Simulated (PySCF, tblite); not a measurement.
# C₅H₉ClO₂: Lewis adducts, NMR shifts, part 3 of 4

tblite 0.8.0 and PySCF 2.14.0. Atoms count from 0. Earlier steps stand in the parts before.

### 16 Spectra of the species

What the job is given:

```
{"job": {"kind": "la", "atoms": [1], "partners": ["H-", "CH3-"], "geom": {"xc": "PBE0", "basis": "ma-def2-SVP", "d3": "d3bj", "grid": 1}, "level": {"xc": "wB97X", "basis": "ma-def2-SVP", "d3": "d3bj", "solvents": ["dichloromethane"]}, "spectra": true}, "charge": 0, "multiplicity": 1}
C      2.595354     0.814728    -0.480662
C      1.640744    -0.163505     0.135896
O      1.830498    -0.769268     1.160279
O      0.518578    -0.277565    -0.589304
C     -0.491036    -1.159486    -0.098436
C     -1.357723    -0.493268     0.952219
C     -2.072521     0.752897     0.477123
Cl    -3.266334     0.397570    -0.819506
H      2.225116     1.836683    -0.306501
H      3.581233     0.708190    -0.014576
H      2.660173     0.668323    -1.566983
H     -1.085559    -1.432709    -0.980343
H     -0.016005    -2.059584     0.317551
H     -2.092501    -1.230024     1.314692
H     -0.731250    -0.220836     1.818097
H     -2.635680     1.225024     1.292185
H     -1.372284     1.486979     0.056791
```

Log:

```text
nmr CC(=O)OCCCCl +0: GIAO PBE0/pcSseg-1 NMR shielding, non-relativistic, gas phase
nmr C[C@@H]([O-])OCCCCl -1: GIAO PBE0/pcSseg-1 NMR shielding, non-relativistic, gas phase
nmr CC(C)([O-])OCCCCl -1: GIAO PBE0/pcSseg-1 NMR shielding, non-relativistic, gas phase
```

Wall time 95 s (1 thread of Arm Neoverse V1, shared host); peak memory 1.2 GiB.

This step only lists the spectra that were run on the species above.

### 17 Single point (C5H9ClO2): wB97X-D3(BJ)/6-31+G*

Geometry: PBE0-D3(BJ)/ma-def2-SVP.

The job, as its differences from that of step 16:

```diff
@@ -1,2 +1,2 @@
-{"job": {"kind": "la", "atoms": [1], "partners": ["H-", "CH3-"], "geom": {"xc": "PBE0", "basis": "ma-def2-SVP", "d3": "d3bj", "grid": 1}, "level": {"xc": "wB97X", "basis": "ma-def2-SVP", "d3": "d3bj", "solvents": ["dichloromethane"]}, "spectra": true}, "charge": 0, "multiplicity": 1}
+{"job": {"kind": "sp", "xc": "wB97X", "basis": "6-31+G*", "d3": "d3bj", "grid": 2}, "charge": 0, "multiplicity": 1}
 C      2.595354     0.814728    -0.480662
```

Log:

```text
coarse grid: 14808 points
cycle   1  E = -806.6455817132  dE =  1.367e+00  |g| = 9.170e-01  |ddm| = 4.142e+00
cycle   2  E = -806.6017151840  dE =  4.387e-02  |g| = 1.126e+00  |ddm| = 2.223e+00
cycle   3  E = -806.8273252501  dE = -2.256e-01  |g| = 1.234e-01  |ddm| = 1.200e+00
cycle   4  E = -806.8298592918  dE = -2.534e-03  |g| = 6.228e-02  |ddm| = 2.052e-01
cycle   5  E = -806.8306205524  dE = -7.613e-04  |g| = 1.220e-02  |ddm| = 9.119e-02
cycle   6  E = -806.8306604560  dE = -3.990e-05  |g| = 4.117e-03  |ddm| = 2.581e-02
cycle   7  E = -806.8306662358  dE = -5.780e-06  |g| = 1.119e-03  |ddm| = 1.514e-02
final grid: 138552 points
cycle   8  E = -806.7477303619  dE = -2.930e-05  |g| = 7.156e-03  |ddm| = 5.028e-02
cycle   9  E = -806.7477301780  dE =  1.839e-07  |g| = 7.728e-03  |ddm| = 1.177e-02
cycle  10  E = -806.7477406187  dE = -1.044e-05  |g| = 4.711e-04  |ddm| = 5.847e-03
cycle  11  E = -806.7477406623  dE = -4.363e-08  |g| = 2.580e-04  |ddm| = 8.064e-04
cycle  12  E = -806.7477406745  dE = -1.221e-08  |g| = 1.080e-04  |ddm| = 4.555e-04
cycle  13  E = -806.7477406770  dE = -2.456e-09  |g| = 1.878e-05  |ddm| = 1.391e-04
converged SCF energy = -806.7477406770
```

Wall time 12 s (1 thread of Arm Neoverse V1, shared host); peak memory 0.92 GiB.

### 18 Single point (C₅H₉ClO₂): wB97X-D3(BJ)/6-31+G* in acetone

Geometry: PBE0-D3(BJ)/ma-def2-SVP.

The job, as its differences from that of step 17:

```diff
@@ -1,2 +1,2 @@
-{"job": {"kind": "sp", "xc": "wB97X", "basis": "6-31+G*", "d3": "d3bj", "grid": 2}, "charge": 0, "multiplicity": 1}
+{"job": {"kind": "sp", "xc": "wB97X", "basis": "6-31+G*", "d3": "d3bj", "grid": 2, "solvent": "acetone"}, "charge": 0, "multiplicity": 1}
 C      2.595354     0.814728    -0.480662
```

Log:

```text
final grid: 138552 points
cycle   1  E = -806.7587681284  dE = -1.072e-03  |g| = 2.780e-02  |ddm| = 4.024e-01
cycle   2  E = -806.7588261178  dE = -5.799e-05  |g| = 2.900e-02  |ddm| = 9.670e-02
cycle   3  E = -806.7589840265  dE = -1.579e-04  |g| = 4.735e-03  |ddm| = 3.046e-02
cycle   4  E = -806.7589932869  dE = -9.260e-06  |g| = 2.213e-03  |ddm| = 2.414e-02
cycle   5  E = -806.7589948925  dE = -1.606e-06  |g| = 5.220e-04  |ddm| = 6.112e-03
cycle   6  E = -806.7589949824  dE = -8.995e-08  |g| = 1.703e-04  |ddm| = 1.245e-03
cycle   7  E = -806.7589949940  dE = -1.155e-08  |g| = 6.117e-05  |ddm| = 6.978e-04
cycle   8  E = -806.7589949956  dE = -1.620e-09  |g| = 1.527e-05  |ddm| = 3.278e-04
converged SCF energy = -806.7589949956
```

Wall time 12 s (1 thread of Arm Neoverse V1, shared host); peak memory 1.1 GiB.

### 19 Single point (C6H12ClO2−): wB97X-D3(BJ)/6-31+G*

Geometry: PBE0-D3(BJ)/ma-def2-SVP.

What the job is given:

```
{"job": {"kind": "sp", "xc": "wB97X", "basis": "6-31+G*", "d3": "d3bj", "grid": 2}, "charge": -1, "multiplicity": 1}
C      2.305840     0.933840    -0.511830
C      1.729699    -0.427270    -0.069578
O      1.638844    -0.591846     1.210842
O      0.350541    -0.387512    -0.787632
C     -0.611310    -1.177675    -0.180095
C     -1.296752    -0.454052     0.979532
C     -1.894751     0.867619     0.588226
Cl    -3.412993     0.701802    -0.416071
H      1.733657     1.729265    -0.010277
H      3.355462     1.002490    -0.182095
H      2.255934     1.087084    -1.603204
H     -1.359045    -1.458572    -0.948453
H     -0.177652    -2.113935     0.224476
H     -2.050890    -1.096146     1.469236
H     -0.480900    -0.244244     1.695625
H     -2.202787     1.471305     1.451850
H     -1.187235     1.429177    -0.036445
C      2.469404    -1.578410    -0.796485
H      3.497811    -1.647504    -0.405041
H      1.960678    -2.528133    -0.566895
H      2.502079    -1.445917    -1.891401
```

Log:

```text
coarse grid: 17752 points
cycle   1  E = -846.5394654483  dE =  1.188e+00  |g| = 1.059e+00  |ddm| = 4.852e+00
cycle   2  E = -846.4560715813  dE =  8.339e-02  |g| = 1.314e+00  |ddm| = 3.636e+01
cycle   3  E = -846.7857393508  dE = -3.297e-01  |g| = 1.193e-01  |ddm| = 3.219e+01
cycle   4  E = -846.7881082428  dE = -2.369e-03  |g| = 6.715e-02  |ddm| = 5.689e-01
cycle   5  E = -846.7890064242  dE = -8.982e-04  |g| = 1.742e-02  |ddm| = 7.461e-01
cycle   6  E = -846.7890740611  dE = -6.764e-05  |g| = 4.212e-03  |ddm| = 1.887e-01
cycle   7  E = -846.7890802466  dE = -6.186e-06  |g| = 8.835e-04  |ddm| = 1.013e-01
final grid: 165880 points
cycle   8  E = -846.6974852337  dE = -3.840e-05  |g| = 6.921e-03  |ddm| = 1.296e-01
cycle   9  E = -846.6974852366  dE = -2.970e-09  |g| = 7.554e-03  |ddm| = 2.096e-02
cycle  10  E = -846.6974955903  dE = -1.035e-05  |g| = 5.141e-04  |ddm| = 2.154e-02
cycle  11  E = -846.6974956705  dE = -8.023e-08  |g| = 2.106e-04  |ddm| = 4.789e-03
cycle  12  E = -846.6974956898  dE = -1.933e-08  |g| = 6.261e-05  |ddm| = 4.388e-03
cycle  13  E = -846.6974956914  dE = -1.534e-09  |g| = 3.273e-05  |ddm| = 1.333e-03
converged SCF energy = -846.6974956914
```

Run time: 19 s. Hardware: 1 thread of Arm Neoverse V1, shared host; peak memory 0.99 GiB.

### 20 Single point (CH3−): wB97X-D3(BJ)/6-31+G*

Geometry: PBE0-D3(BJ)/ma-def2-SVP.

What the job is given:

```
{"job": {"kind": "sp", "xc": "wB97X", "basis": "6-31+G*", "d3": "d3bj", "grid": 2}, "charge": -1, "multiplicity": 1}
C      0.132473    -0.101303     0.226832
H      0.872309    -0.010293    -0.598983
H     -0.683927    -0.781647    -0.101811
H     -0.300412     0.903247     0.428426
```

Log:

```text
coarse grid: 2952 points
cycle   1  E = -39.7808462568  dE = -1.650e-01  |g| = 4.674e-01  |ddm| = 1.394e+00
cycle   2  E = -39.7974811952  dE = -1.663e-02  |g| = 4.831e-01  |ddm| = 1.016e+00
cycle   3  E = -39.8652772101  dE = -6.780e-02  |g| = 2.510e-02  |ddm| = 4.060e-01
cycle   4  E = -39.8657186596  dE = -4.414e-04  |g| = 1.394e-02  |ddm| = 5.582e-02
cycle   5  E = -39.8658535124  dE = -1.349e-04  |g| = 2.247e-03  |ddm| = 3.770e-02
cycle   6  E = -39.8658607201  dE = -7.208e-06  |g| = 4.182e-04  |ddm| = 1.034e-02
final grid: 27328 points
cycle   7  E = -39.8563062057  dE = -4.026e-06  |g| = 1.999e-03  |ddm| = 5.248e-03
cycle   8  E = -39.8563065758  dE = -3.702e-07  |g| = 2.054e-03  |ddm| = 3.650e-03
cycle   9  E = -39.8563077512  dE = -1.175e-06  |g| = 1.745e-04  |ddm| = 1.595e-03
cycle  10  E = -39.8563078097  dE = -5.855e-08  |g| = 5.467e-05  |ddm| = 1.058e-03
cycle  11  E = -39.8563078204  dE = -1.074e-08  |g| = 1.269e-05  |ddm| = 5.981e-04
cycle  12  E = -39.8563078210  dE = -5.341e-10  |g| = 2.464e-06  |ddm| = 1.480e-04
converged SCF energy = -39.8563078210
```

Wall time 0.24 s (1 thread of Arm Neoverse V1, shared host).

### 21 Single point (C6H12ClO2−): wB97X-D3(BJ)/6-31+G* in acetone

Geometry: PBE0-D3(BJ)/ma-def2-SVP.

What the job is given:

```
{"job": {"kind": "sp", "xc": "wB97X", "basis": "6-31+G*", "d3": "d3bj", "grid": 2, "solvent": "acetone"}, "charge": -1, "multiplicity": 1}
C      2.305840     0.933840    -0.511830
C      1.729699    -0.427270    -0.069578
O      1.638844    -0.591846     1.210842
O      0.350541    -0.387512    -0.787632
C     -0.611310    -1.177675    -0.180095
C     -1.296752    -0.454052     0.979532
C     -1.894751     0.867619     0.588226
Cl    -3.412993     0.701802    -0.416071
H      1.733657     1.729265    -0.010277
H      3.355462     1.002490    -0.182095
H      2.255934     1.087084    -1.603204
H     -1.359045    -1.458572    -0.948453
H     -0.177652    -2.113935     0.224476
H     -2.050890    -1.096146     1.469236
H     -0.480900    -0.244244     1.695625
H     -2.202787     1.471305     1.451850
H     -1.187235     1.429177    -0.036445
C      2.469404    -1.578410    -0.796485
H      3.497811    -1.647504    -0.405041
H      1.960678    -2.528133    -0.566895
H      2.502079    -1.445917    -1.891401
```

Log:

```text
final grid: 165880 points
cycle   1  E = -846.7837754328  dE = -3.552e-03  |g| = 3.754e-02  |ddm| = 2.600e+00
cycle   2  E = -846.7840918345  dE = -3.164e-04  |g| = 3.330e-02  |ddm| = 4.586e-01
cycle   3  E = -846.7843149733  dE = -2.231e-04  |g| = 6.734e-03  |ddm| = 1.227e-01
cycle   4  E = -846.7843383874  dE = -2.341e-05  |g| = 3.651e-03  |ddm| = 7.746e-02
cycle   5  E = -846.7843430736  dE = -4.686e-06  |g| = 8.157e-04  |ddm| = 2.477e-02
cycle   6  E = -846.7843432923  dE = -2.187e-07  |g| = 3.716e-04  |ddm| = 6.095e-03
cycle   7  E = -846.7843433367  dE = -4.438e-08  |g| = 9.273e-05  |ddm| = 4.554e-03
cycle   8  E = -846.7843433421  dE = -5.397e-09  |g| = 2.642e-05  |ddm| = 2.564e-03
converged SCF energy = -846.7843433421
```

Wall time 20 s (1 thread of Arm Neoverse V1, shared host); peak memory 1.2 GiB.

### 22 Single point (CH3−): wB97X-D3(BJ)/6-31+G* in acetone

Geometry: PBE0-D3(BJ)/ma-def2-SVP.

What the job is given:

```
{"job": {"kind": "sp", "xc": "wB97X", "basis": "6-31+G*", "d3": "d3bj", "grid": 2, "solvent": "acetone"}, "charge": -1, "multiplicity": 1}
C      0.132473    -0.101303     0.226832
H      0.872309    -0.010293    -0.598983
H     -0.683927    -0.781647    -0.101811
H     -0.300412     0.903247     0.428426
```

Log:

```text
final grid: 27328 points
cycle   1  E = -39.9645449372  dE = -3.447e-03  |g| = 4.582e-02  |ddm| = 2.172e-01
cycle   2  E = -39.9650725438  dE = -5.276e-04  |g| = 3.270e-02  |ddm| = 8.157e-02
cycle   3  E = -39.9654472496  dE = -3.747e-04  |g| = 6.993e-03  |ddm| = 3.401e-02
cycle   4  E = -39.9655342253  dE = -8.698e-05  |g| = 2.098e-03  |ddm| = 3.944e-02
cycle   5  E = -39.9655475989  dE = -1.337e-05  |g| = 4.475e-04  |ddm| = 2.022e-02
cycle   6  E = -39.9655479815  dE = -3.826e-07  |g| = 1.270e-04  |ddm| = 3.218e-03
cycle   7  E = -39.9655480091  dE = -2.759e-08  |g| = 2.081e-05  |ddm| = 7.329e-04
cycle   8  E = -39.9655480095  dE = -3.936e-10  |g| = 2.279e-06  |ddm| = 7.402e-05
converged SCF energy = -39.9655480095
```

It took 0.29 s on 1 thread of Arm Neoverse V1, shared host.

### 23 Lewis adducts: wB97X-D3(BJ)/6-31+G*

This step combines the energies above: geometries from PBE0-D3(BJ)/ma-def2-SVP, zero-point and thermal terms from GFN2-xTB.

What the job is given:

```
{"job": {"kind": "la", "atoms": [1], "partners": ["H-", "CH3-"], "geom": {"xc": "PBE0", "basis": "ma-def2-SVP", "d3": "d3bj", "grid": 1}, "level": {"xc": "wB97X", "basis": "6-31+G*", "d3": "d3bj", "solvents": ["acetone"]}}, "charge": 0, "multiplicity": 1}
C      2.595354     0.814728    -0.480662
C      1.640744    -0.163505     0.135896
O      1.830498    -0.769268     1.160279
O      0.518578    -0.277565    -0.589304
C     -0.491036    -1.159486    -0.098436
C     -1.357723    -0.493268     0.952219
C     -2.072521     0.752897     0.477123
Cl    -3.266334     0.397570    -0.819506
H      2.225116     1.836683    -0.306501
H      3.581233     0.708190    -0.014576
H      2.660173     0.668323    -1.566983
H     -1.085559    -1.432709    -0.980343
H     -0.016005    -2.059584     0.317551
H     -2.092501    -1.230024     1.314692
H     -0.731250    -0.220836     1.818097
H     -2.635680     1.225024     1.292185
H     -1.372284     1.486979     0.056791
```

Output (the driver's rows laid out field by field):

```text
Lewis adducts, wB97X-D3(BJ)/6-31+G* // PBE0-D3(BJ)/ma-def2-SVP

row 1
  formula                 C5H10ClO2
  charge                  -1
  multiplicity            1
  smiles                  C[C@@H]([O-])OCCCCl
  kept                    yes
  pieces                  1
  point_group             C1
  partner                 H-
  start_atom              1
  bound_to                1 C 1.142
  nearest                 1 C 1.142
  parent_bonds_kept       yes
  electronic              171.77
  enthalpy                158.4
  free_energy             124.39
  solution                acetone 46.06
  partner_charge          -0.003

row 2
  formula                 C6H12ClO2
  charge                  -1
  multiplicity            1
  smiles                  CC(C)([O-])OCCCCl
  kept                    yes
  pieces                  1
  point_group             C1
  partner                 CH3-
  start_atom              1
  bound_to                1 C 1.549
  nearest                 1 C 1.549
  parent_bonds_kept       yes
  electronic              245.35
  enthalpy                228.45
  free_energy             178.24
  solution                acetone 140.11
  partner_charge          -0.103
```

It took 92 s on 1 thread of Arm Neoverse V1, shared host.

Some single points behind these values are not shown above.

Energy given off on binding (kJ/mol, gas phase, 298 K for the thermal columns):

```tsv
partner	nearest atom	electronic	enthalpy	free energy
H-	C1, 1.14 Å	171.8	158.4	124.4
CH3-	C1, 1.55 Å	245.3	228.4	178.2
```

Enthalpies in a continuum (kJ/mol, same sign): acetone: H- 46.1, CH3- 140.1.

### 24 Single point (C5H9ClO2): B3LYP-D3(BJ)/ma-def2-SVP

Geometry: PBE0-D3(BJ)/ma-def2-SVP.

The job, as its differences from that of step 23:

```diff
@@ -1,2 +1,2 @@
-{"job": {"kind": "la", "atoms": [1], "partners": ["H-", "CH3-"], "geom": {"xc": "PBE0", "basis": "ma-def2-SVP", "d3": "d3bj", "grid": 1}, "level": {"xc": "wB97X", "basis": "6-31+G*", "d3": "d3bj", "solvents": ["acetone"]}}, "charge": 0, "multiplicity": 1}
+{"job": {"kind": "sp", "xc": "B3LYP", "basis": "ma-def2-SVP", "d3": "d3bj", "grid": 1}, "charge": 0, "multiplicity": 1}
 C      2.595354     0.814728    -0.480662
```

Log:

```text
final grid: 64824 points
cycle   1  E = -806.1122616118  dE =  9.486e-01  |g| = 9.083e-01  |ddm| = 4.782e+00
cycle   2  E = -805.6996799709  dE =  4.126e-01  |g| = 1.720e+00  |ddm| = 3.644e+00
cycle   3  E = -806.2579289120  dE = -5.582e-01  |g| = 3.070e-01  |ddm| = 2.939e+00
cycle   4  E = -806.2755965629  dE = -1.767e-02  |g| = 9.752e-02  |ddm| = 4.137e-01
cycle   5  E = -806.2771198993  dE = -1.523e-03  |g| = 3.068e-02  |ddm| = 1.078e-01
cycle   6  E = -806.2773300952  dE = -2.102e-04  |g| = 5.138e-03  |ddm| = 3.610e-02
cycle   7  E = -806.2773358447  dE = -5.749e-06  |g| = 1.110e-03  |ddm| = 8.580e-03
cycle   8  E = -806.2773361026  dE = -2.579e-07  |g| = 3.546e-04  |ddm| = 1.882e-03
cycle   9  E = -806.2773361304  dE = -2.782e-08  |g| = 1.031e-04  |ddm| = 8.358e-04
cycle  10  E = -806.2773361329  dE = -2.536e-09  |g| = 3.315e-05  |ddm| = 2.767e-04
converged SCF energy = -806.2773361329
```

Wall time 7.9 s (1 thread of Arm Neoverse V1, shared host); peak memory 0.79 GiB.

### 25 Single point (H−): B3LYP-D3(BJ)/aug-cc-pVQZ

Geometry: atom.

What the job is given:

```
{"job": {"kind": "sp", "xc": "B3LYP", "basis": "aug-cc-pVQZ", "d3": "d3bj", "grid": 1}, "charge": -1, "multiplicity": 1}
H      0.000000     0.000000     0.000000
```

Log:

```text
final grid: 2472 points
cycle   1  E = -0.4835834801  dE = -5.164e-02  |g| = 2.293e-01  |ddm| = 6.957e-01
cycle   2  E = -0.4694664204  dE =  1.412e-02  |g| = 2.181e-01  |ddm| = 2.473e+00
cycle   3  E = -0.5405874146  dE = -7.112e-02  |g| = 3.104e-02  |ddm| = 1.688e+00
cycle   4  E = -0.5416076522  dE = -1.020e-03  |g| = 3.630e-03  |ddm| = 1.331e-01
cycle   5  E = -0.5416185800  dE = -1.093e-05  |g| = 7.632e-04  |ddm| = 1.091e-02
cycle   6  E = -0.5416189941  dE = -4.141e-07  |g| = 3.727e-05  |ddm| = 2.376e-03
cycle   7  E = -0.5416189954  dE = -1.342e-09  |g| = 3.247e-06  |ddm| = 1.896e-04
converged SCF energy = -0.5416189954
```

Run time: 0.05 s. Hardware: 1 thread of Arm Neoverse V1, shared host.

### 26 Single point (C₅H₉ClO₂): B3LYP-D3(BJ)/ma-def2-SVP in dimethylsulfoxide

Geometry: PBE0-D3(BJ)/ma-def2-SVP.

What the job is given:

```
{"job": {"kind": "sp", "xc": "B3LYP", "basis": "ma-def2-SVP", "d3": "d3bj", "grid": 1, "solvent": "dimethylsulfoxide"}, "charge": 0, "multiplicity": 1}
C      2.595354     0.814728    -0.480662
C      1.640744    -0.163505     0.135896
O      1.830498    -0.769268     1.160279
O      0.518578    -0.277565    -0.589304
C     -0.491036    -1.159486    -0.098436
C     -1.357723    -0.493268     0.952219
C     -2.072521     0.752897     0.477123
Cl    -3.266334     0.397570    -0.819506
H      2.225116     1.836683    -0.306501
H      3.581233     0.708190    -0.014576
H      2.660173     0.668323    -1.566983
H     -1.085559    -1.432709    -0.980343
H     -0.016005    -2.059584     0.317551
H     -2.092501    -1.230024     1.314692
H     -0.731250    -0.220836     1.818097
H     -2.635680     1.225024     1.292185
H     -1.372284     1.486979     0.056791
```

Log:

```text
final grid: 64824 points
cycle   1  E = -806.2884548891  dE = -9.821e-04  |g| = 4.686e-02  |ddm| = 4.082e-01
cycle   2  E = -806.2872753082  dE =  1.180e-03  |g| = 9.259e-02  |ddm| = 1.554e-01
cycle   3  E = -806.2889008158  dE = -1.626e-03  |g| = 7.458e-03  |ddm| = 9.439e-02
cycle   4  E = -806.2889118969  dE = -1.108e-05  |g| = 2.564e-03  |ddm| = 1.144e-02
cycle   5  E = -806.2889131947  dE = -1.298e-06  |g| = 6.190e-04  |ddm| = 2.754e-03
cycle   6  E = -806.2889132653  dE = -7.054e-08  |g| = 2.667e-04  |ddm| = 9.950e-04
cycle   7  E = -806.2889132800  dE = -1.475e-08  |g| = 6.829e-05  |ddm| = 3.534e-04
cycle   8  E = -806.2889132812  dE = -1.125e-09  |g| = 1.353e-05  |ddm| = 1.032e-04
converged SCF energy = -806.2889132812
```

It took 8.5 s on 1 thread of Arm Neoverse V1, shared host; peak memory 0.89 GiB.

### 27 Single point (H−): B3LYP-D3(BJ)/aug-cc-pVQZ in dimethylsulfoxide

Geometry: atom.

What the job is given:

```
{"job": {"kind": "sp", "xc": "B3LYP", "basis": "aug-cc-pVQZ", "d3": "d3bj", "grid": 1, "solvent": "dimethylsulfoxide"}, "charge": -1, "multiplicity": 1}
H      0.000000     0.000000     0.000000
```

Log:

```text
final grid: 2472 points
cycle   1  E = -0.6593110706  dE = -2.766e-02  |g| = 9.623e-02  |ddm| = 9.266e-01
cycle   2  E = -0.6623711496  dE = -3.060e-03  |g| = 2.808e-02  |ddm| = 3.798e-01
cycle   3  E = -0.6628834344  dE = -5.123e-04  |g| = 4.565e-03  |ddm| = 1.004e-01
cycle   4  E = -0.6628915816  dE = -8.147e-06  |g| = 3.885e-05  |ddm| = 1.533e-02
cycle   5  E = -0.6628915826  dE = -9.697e-10  |g| = 1.256e-06  |ddm| = 1.639e-04
converged SCF energy = -0.6628915826
```

It took 0.04 s on 1 thread of Arm Neoverse V1, shared host.

(Continued in part 4 of 4.)
